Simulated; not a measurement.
# CH6BN3O, SMILES NB1NC1(N)O: a single point in a Gaussian basis

Run with the Python package of the program (0.2.0).

Script `ch6bn3o_energy.py`:
```python
import json

import dft as az
from ase import Atoms

atoms = Atoms(['N', 'B', 'N', 'C', 'N', 'O', 'H', 'H', 'H', 'H', 'H', 'H'], positions=[
    (-0.5293, -2.1823, 0.0624),
    (-0.1205, -0.778, 0.5386),
    (0.9775, 0.1295, 1.1699),
    (0.2183, 0.7403, 0.2213),
    (0.8395, 1.0948, -1.0253),
    (-0.7061, 1.7122, 0.7755),
    (0.0636, -2.3893, -0.7508),
    (-1.5034, -1.9928, -0.3365),
    (0.6832, 0.3637, 2.1937),
    (1.5181, 0.3554, -1.261),
    (0.1098, 1.1513, -1.7449),
    (-1.4736, 1.74, 0.1911),
])
ch6bn3o = az.Crystal.molecule_from_ase(atoms)

setup = ch6bn3o.calculation()
setup = setup.basis(gaussian='6-31G*')
setup = setup.correlation('MP2')
print(setup.to_yaml())
report = setup.session().plan(threads=1).execute().report

print('reference energy %16.6f eV' % report['reference_energy_ev'])
print('total energy     %16.6f eV' % report['free_energy_ev'])
print('occupied orbitals outside the frozen core (up, down):', report['n_occupied'], ' frozen:', report['n_frozen'], ' virtual:', report['n_virtual'])

parts = report['correlation']
for name in ('random_phase', 'coupled_cluster', 'perturbative'):
    if name in parts:
        print(f'{name:16s} {parts[name]["energy"]["hartree"]:12.7f} Ha')
if 'second_order' in parts:
    pair = parts['second_order']
    print(f'MP2 same spin {pair["same_spin"]["hartree"]:.7f} Ha, opposite spin {pair["opposite_spin"]["hartree"]:.7f} Ha')

field = report['mean_field']
print('<S^2> =', round(abs(field['state']['spin_squared']), 4), ' all-electron relativity setting:', field['relativity'])
print('passes:', field['passes'])
if 'symmetry' in field:
    print('occupied orbitals by irrep:', field['symmetry']['occupied'])
with open('ch6bn3o.json', 'w') as handle:
    json.dump({k: report[k] for k in ('free_energy_ev', 'reference_energy_ev', 'n_occupied', 'n_virtual')}, handle, indent=1)
```

```console
$ python ch6bn3o_energy.py
crystal:
  periodic: [false, false, false]
  atoms:
    - { symbol: "N", position_ang: [-0.5293, -2.1823, 0.0624] }
    - { symbol: B, position_ang: [-0.1205, -0.778, 0.5386] }
    - { symbol: "N", position_ang: [0.9775, 0.1295, 1.1699] }
    - { symbol: C, position_ang: [0.2183, 0.7403, 0.2213] }
    - { symbol: "N", position_ang: [0.8395, 1.0948, -1.0253] }
    - { symbol: O, position_ang: [-0.7061, 1.7122, 0.7755] }
    - { symbol: H, position_ang: [0.0636, -2.3893, -0.7508] }
    - { symbol: H, position_ang: [-1.5034, -1.9928, -0.3365] }
    - { symbol: H, position_ang: [0.6832, 0.3637, 2.1937] }
    - { symbol: H, position_ang: [1.5181, 0.3554, -1.261] }
    - { symbol: H, position_ang: [0.1098, 1.1513, -1.7449] }
    - { symbol: H, position_ang: [-1.4736, 1.74, 0.1911] }
basis:
  gaussian:
    orbitals: "6-31G*"
correlation:
  method: mp2

reference energy     -8276.400826 eV
total energy         -8300.324247 eV
occupied orbitals outside the frozen core (up, down): [17, 17]  frozen: 6  virtual: [79, 79]
MP2 same spin -0.2306910 Ha, opposite spin -0.6484785 Ha
<S^2> = 0.0  all-electron relativity setting: none
passes: {'evaluations': 13, 'products': 40}
occupied orbitals by irrep: [{'A': 23}, {'A': 23}]
```

File `ch6bn3o.json` afterwards:
```json
{
 "free_energy_ev": -8300.324247222141,
 "reference_energy_ev": -8276.400826287172,
 "n_occupied": [
  17,
  17
 ],
 "n_virtual": [
  79,
  79
 ]
}
```

Notes:
- Total energies depend on the basis set; only differences at equal settings carry meaning.
- The geometry is a force-field or estimated start, not a minimum of this method, and the basis set is short of its limit.
- Inner cores stay frozen, so this is valence correlation.
- S² is that of the Hartree-Fock reference.
- It ran for 1.9 s on 1 thread of Arm Neoverse V2, with other jobs on the host, peak memory 0.24 GiB.
